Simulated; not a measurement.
**InSnTe2: one candidate of a structure search**

Where does this trial cell of InSnTe2 go when cell and atoms are let free?

Program: an electronic-structure code. Level of theory: DFT PBE, scalar-relativistic, plane waves, PAW. These are calculated values, not measurements.

## Step 1: Starting point

Symmetry: I4/mmm, No. 139, tetragonal system. Conventional cell: a = 5.730 Å, b = 5.730 Å, c = 9.183 Å, α = 90.00°, β = 90.00°, γ = 90.00°. In (site symmetry 4/mmm) is surrounded by 2 Te at 2.36 Å. Around Sn (site symmetry 4/mmm) lie 2 Te at 2.24 Å. Te (site symmetry 4mm) has 1 Sn at 2.24 Å and 1 In at 2.36 Å as nearest neighbours.

Structure file:

```cif
data_structure
_symmetry_space_group_name_H-M 'P 1'
_symmetry_Int_Tables_number 1
_cell_length_a 6.1236
_cell_length_b 6.1236
_cell_length_c 6.1236
_cell_angle_alpha 124.212
_cell_angle_beta 124.212
_cell_angle_gamma 82.847
_cell_volume 150.74
loop_
_atom_site_label
_atom_site_type_symbol
_atom_site_fract_x
_atom_site_fract_y
_atom_site_fract_z
_atom_site_occupancy
In1 In 0.50000 0.50000 0.00000 1
Sn1 Sn 0.00000 0.00000 0.00000 1
Te1 Te 0.24355 0.24355 0.00000 1
Te2 Te 0.75645 0.75645 0.00000 1
```

A structure generator made this guess: random cell by space group and Wyckoff sites (I4/mmm, No. 139). Its size is a rough estimate.

## Step 2: Probe: one point on a coarse mesh

input.yaml reads:

```yaml
crystal:
  lattice:
    - [-2.8648089, 2.8648089, 4.59170181]
    - [2.8648089, -2.8648089, 4.59170181]
    - [2.8648089, 2.8648089, -4.59170181]
  atoms:
    - { symbol: In, position: [0.5, 0.5, 0.0] }
    - { symbol: Sn, position: [0.0, 0.0, 0.0] }
    - { symbol: Te, position: [0.24355324, 0.24355324, 0.0] }
    - { symbol: Te, position: [0.75644676, 0.75644676, 0.0] }
basis:
  ecutwfc: 420
kpoints:
  mp_grid: { grid: [4, 4, 4] }
hamiltonian:
  xc: pbe
scf:
  occupations: { method: gaussian, width: 0.1 }
  lower_state_search: "off"
output:
  forces: true
  stress: true
  eigenvalues: true
```

Started as:

```
dft run input.yaml --threads 1 --pin off --max-ram 2560MiB --backend cpu --events-out ev --progress --plain --runs-dir out
```

Log (excerpt; [...] marks lines left out):

```text
Warning: RAYON_NUM_THREADS=1 ignored (pool sized by the plan → 1); use --threads N
[...]
Pseudopotentials: kind: paw
Pseudopotential: In, paw, valence charge 13, recommended cutoff 420 eV (normal), In.paw
Pseudopotential: Sn, paw, valence charge 14, recommended cutoff 420 eV (normal), Sn.paw
Pseudopotential: Te, paw, valence charge 16, recommended cutoff 420 eV (normal), Te.paw
Functional definition: PBE
[...]
Crystal: 4 atoms, lattice volume = 150.739 Å³
Basis set: ecut = 420 eV, 2943 PW (Γ), exchange–correlation on 90×90×90 points (8 copies of the dense FFT grid, shifted against one another)
Bands: 36, of which v1, the nominal top of the filled ones, is band 30 counted from 1 (29 counted from 0)
[...]
SCF converged after 7 iterations
Free energy (F): -25574.032775 eV
[...]
E sigma→0 (E₀):  -25574.028462 eV
Entropy (-TS):   -0.008625 eV (-2.156 meV/atom)
Fermi energy:    6.929700 eV
[...]
--- Forces (eV/Å), atoms counted from 1 ---
  atom   1  In     0.00000000     0.00000000     0.00000000
  atom   2  Sn     0.00000000    -0.00000000     0.00000000
  atom   3  Te     0.00000000    -0.00000000     4.36423038
  atom   4  Te    -0.00000000     0.00000000    -4.36423038
[...]
--- Stress (GPa, compression-positive) ---
        0.592224      -0.000000       0.000000
       -0.000000       0.592224      -0.000000
        0.000000      -0.000000      74.408803
  P = ⅓ Tr σ = 25.1978 GPa (251.978 kbar)
--- Band table (eV; the first three rows and the last of 13) ---
[...]
```

It took 1.8 s on 1 thread of AMD EPYC 9R45 (Zen 5), shared host; peak memory 0.52 GiB.

From the probe: pressure 25.2 GPa, largest force 4.36 eV/Å, gap on this mesh none (metal). A cheap, loose relaxation comes first.

(Continued in part 2 of 3.)
